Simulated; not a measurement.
# C3H7F (SMILES CC(C)F): B2PLYP/cc-pVDZ

Aim: the electronic atomisation energy of C3H7F at B2PLYP/cc-pVDZ, from 4 runs. 

Program for the calculation: unnamed code.

55 further runs of the same task are left out: 55 set aside as unsound or not needed.

### Step 1. The structure to begin with

C3H7F: 11 atoms, total charge 0, spin state singlet. SMILES: `CC(C)F`. The shape is that of a PBE0-D4/def2-TZVP optimisation.

Bond lengths: C1–C2 1.508 Å, C2–C3 1.508 Å, C2–F4 1.396 Å, C1–H5 1.091 Å, C1–H6 1.092 Å, C1–H7 1.092 Å, C2–H8 1.096 Å, C3–H9 1.092 Å, C3–H10 1.091 Å, C3–H11 1.092 Å. Some angles: C1–C2–C3 113.9°, C1–C2–F4 108.3°, C3–C2–F4 108.3°, C1–C2–H8 110.1°, C3–C2–H8 110.1°, F4–C2–H8 105.9°, C2–C1–H5 110.6°, C2–C1–H6 110.3°, C2–C1–H7 110.4°, C2–C3–H9 110.4°.

### Step 2. The energy at B2PLYP/cc-pVDZ

File input.yaml:

```yaml
crystal:
  periodic: [false, false, false]
  atoms:
    - symbol: C
      position_ang: [-0.234500, 1.045100, -0.703000]
    - symbol: C
      position_ang: [-0.479600, -0.306600, -0.081300]
    - symbol: C
      position_ang: [0.626400, -0.766200, 0.834700]
    - symbol: F
      position_ang: [-0.614100, -1.242400, -1.108400]
    - symbol: H
      position_ang: [-1.041900, 1.303400, -1.390000]
    - symbol: H
      position_ang: [-0.180600, 1.814100, 0.071000]
    - symbol: H
      position_ang: [0.707700, 1.043900, -1.256000]
    - symbol: H
      position_ang: [-1.436600, -0.307200, 0.453700]
    - symbol: H
      position_ang: [1.578500, -0.788700, 0.299400]
    - symbol: H
      position_ang: [0.417300, -1.766700, 1.216600]
    - symbol: H
      position_ang: [0.722800, -0.085600, 1.683800]
basis:
  gaussian: {orbitals: cc-pVDZ}
hamiltonian: {xc: {name: B2PLYP}}
correlation: {frozen_orbitals: {C: 1, F: 1, H: 0}}
accuracy: high
output: {orbitals: {seedname: orbitals}}
```

Launch:

```console
$ dft run input.yaml --threads 1 --pin off --max-ram 3480MiB --events-out events.jsonl --progress --plain --runs-dir runs
```

Log:

```text
Warning: RAYON_NUM_THREADS=1 ignored (pool sized by the plan → 1); use --threads N
Functional definition: B2PLYP
  name "B2PLYP"
  parameter a = 0.53
  parameter c = 0.27
  exchange = (1 - a)*b88_x + a*exact_x
  correlation = (1 - c)*lyp_c + c*(mp2_os + mp2_ss)
2224 factors; integrals over basis functions are off by at most 3.6e-9 eV
mean field evaluation 1: about -5927.1418 eV, gradient 3.9e1 eV
mean field evaluation 2: about -5927.6655 eV, gradient 3.9e1 eV
mean field evaluation 4: about -5931.0795 eV, gradient 1.7e0 eV
mean field evaluation 8: about -5931.0930 eV, gradient 2.2e-1 eV
mean field evaluation 16: about -5931.0931 eV, gradient 1.0e-5 eV
mean field -5931.09309317 eV, -217.9636509346 hartree, gradient 8.2e-8 eV, S^2 0.000000; 0 other end points of the search recorded, 0 dependent functions left out
4 core orbitals not correlated: weight in the atoms' cores, before any rotation towards them, 1.000 or more for the frozen orbitals, at most 0.000 for the correlated occupied ones
reference -5931.09311832 eV, -217.9636518590 hartree; 13, 13 occupied and 74, 74 virtual orbitals, 2224 factors
second order -20.29291444 eV of doubles, -0.00000000 eV of singles
Total energy: -5936.57220522 eV, -218.1650045887 hartree
```

Run time: 12 s. Hardware: 1 thread of Arm Neoverse V1, shared host; peak memory 0.32 GiB.

### Step 3. The C atom, same level

File input.yaml:

```yaml
crystal:
  periodic: [false, false, false]
  atoms:
    - symbol: C
      position_ang: [0.000000, 0.000000, 0.000000]
basis:
  gaussian:
    orbitals: cc-pVDZ
magnetization:
  spin_polarized: true
  initial_magnetization: 2
hamiltonian:
  xc: {name: B2PLYP}
correlation:
  frozen_orbitals: {C: 1}
accuracy: high
```

Run the same way, it converges to -37.81596 Eh (log not shown).

### Step 4. The F atom

File job.yaml:

```yaml
crystal:
  periodic: [false, false, false]
  atoms:
    - {symbol: F, position_ang: [0.000000, 0.000000, 0.000000]}
basis:
  gaussian:
    orbitals: cc-pVDZ
magnetization:
  spin_polarized: true
  initial_magnetization: 1
hamiltonian:
  xc: {name: B2PLYP}
correlation:
  frozen_orbitals: {F: 1}
accuracy: high
```

Run the same way, it converges to -99.66092 Eh (log not shown).

### Step 5. The H atom

File run.yaml:

```yaml
crystal:
  periodic: [false, false, false]
  atoms:
    - {symbol: H, position_ang: [0.000000, 0.000000, 0.000000]}
basis:
  gaussian:
    orbitals: cc-pVDZ
magnetization:
  spin_polarized: true
  initial_magnetization: 1
accuracy: high
correlation:
  frozen_orbitals: {H: 0}
hamiltonian:
  xc: {name: B2PLYP}
```

Run the same way, it converges to -0.49793 Eh (log not shown).

### Step 6. What came out

At B2PLYP/cc-pVDZ, 4 core orbitals frozen:

| quantity | value |
| --- | --- |
| molecule: total energy | -218.16500 Eh |
| molecule: HOMO energy (SCF part's orbitals) | -10.55 eV |
| molecule: LUMO energy (SCF part's orbitals) | 2.93 eV |
| molecule: HOMO–LUMO gap (SCF part's orbitals) | 13.48 eV |
| C atom: total energy | -37.81596 Eh |
| C atom: ⟨S²⟩ | 2.004 |
| F atom: total energy | -99.66092 Eh |
| F atom: ⟨S²⟩ | 0.751 |
| H atom: total energy | -0.49793 Eh |
| H atom: ⟨S²⟩ | 0.750 |
| electronic atomisation energy | 42.742 eV |

Taking the molecule apart into free atoms costs 42.74 eV (4124 kJ/mol), before zero-point energy and without spin-orbit coupling.
